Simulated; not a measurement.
# Ta2MnV3: the cost of one run

Computed with an electronic-structure code (DFT PBE, scalar-relativistic, plane waves, PAW, unless a step's input says otherwise).

2 further runs of the same task are left out: 2 that didn't finish.

### Step 1. The structure to begin with

The structure is trigonal, space group R-3m (No. 166). Conventional cell: a = 5.022 Å, b = 5.022 Å, c = 11.912 Å, α = 90.00°, β = 90.00°, γ = 120.00°. Ta (site symmetry 3m) is surrounded by 9 V at 2.87 to 2.92 Å and 3 Mn at 2.94 Å and 4 Ta at 2.99 to 3.06 Å. Mn (site symmetry -3m) is surrounded by 6 V at 2.46 Å. V (site symmetry 2/m) has 2 Mn at 2.46 Å and 4 V at 2.51 Å as nearest neighbours.

As a file:

```xyz
6
Lattice="2.5112 1.4498 3.9705 -2.5112 1.4498 3.9705 0.0000 -2.8997 3.9705" Properties=species:S:1:pos:R:3 pbc="T T T"
Ta    0.0000    0.0000    7.4504
Ta    0.0000    0.0000    4.4612
Mn    0.0000    0.0000    0.0000
V    -1.2556    0.7249    1.9853
V     1.2556    0.7249    1.9853
V     0.0000   -1.4498    1.9853
```

The structure comes from the Materials Project (structure only).

(A quick probe on a coarse mesh, which set the mesh and smearing, is not shown.)

### Step 3. Relaxing cell and atoms

Input file input.yaml:

```yaml
crystal:
  lattice:
    - [2.5111886519, 1.4498354441, 3.9705113718]
    - [-2.5111886519, 1.4498354441, 3.9705113718]
    - [0.0, -2.8996708883, 3.9705113718]
  atoms:
    - { symbol: Ta, position: [0.62547438, 0.62547438, 0.62547438] }
    - { symbol: Ta, position: [0.37452562, 0.37452562, 0.37452562] }
    - { symbol: Mn, position: [0.0, 0.0, 0.0] }
    - { symbol: V, position: [0.0, 0.5, 0.0] }
    - { symbol: V, position: [0.5, 0.0, 0.0] }
    - { symbol: V, position: [0.0, 0.0, 0.5] }
basis:
  ecutwfc: 420
kpoints:
  mp_grid: { grid: [12, 12, 12] }
hamiltonian:
  xc: pbe
scf:
  occupations: { method: gaussian, width: 0.1 }
output:
  forces: true
  stress: true
  eigenvalues: true
relax:
  adjacent_minimum: "off"
  f_tol: 0.005
  max_steps: 80
  cell: { stress_tol: 0.05 }
```

The run is started by

```console
$ dft run input.yaml --threads 1 --pin off --max-ram 2560MiB --backend cpu --events-out ev --progress --plain --runs-dir out
```

What time and memory should one allow on 1 thread of Arm Neoverse V2, shared host?

About 3.9 min, with a peak of 0.82 GiB.
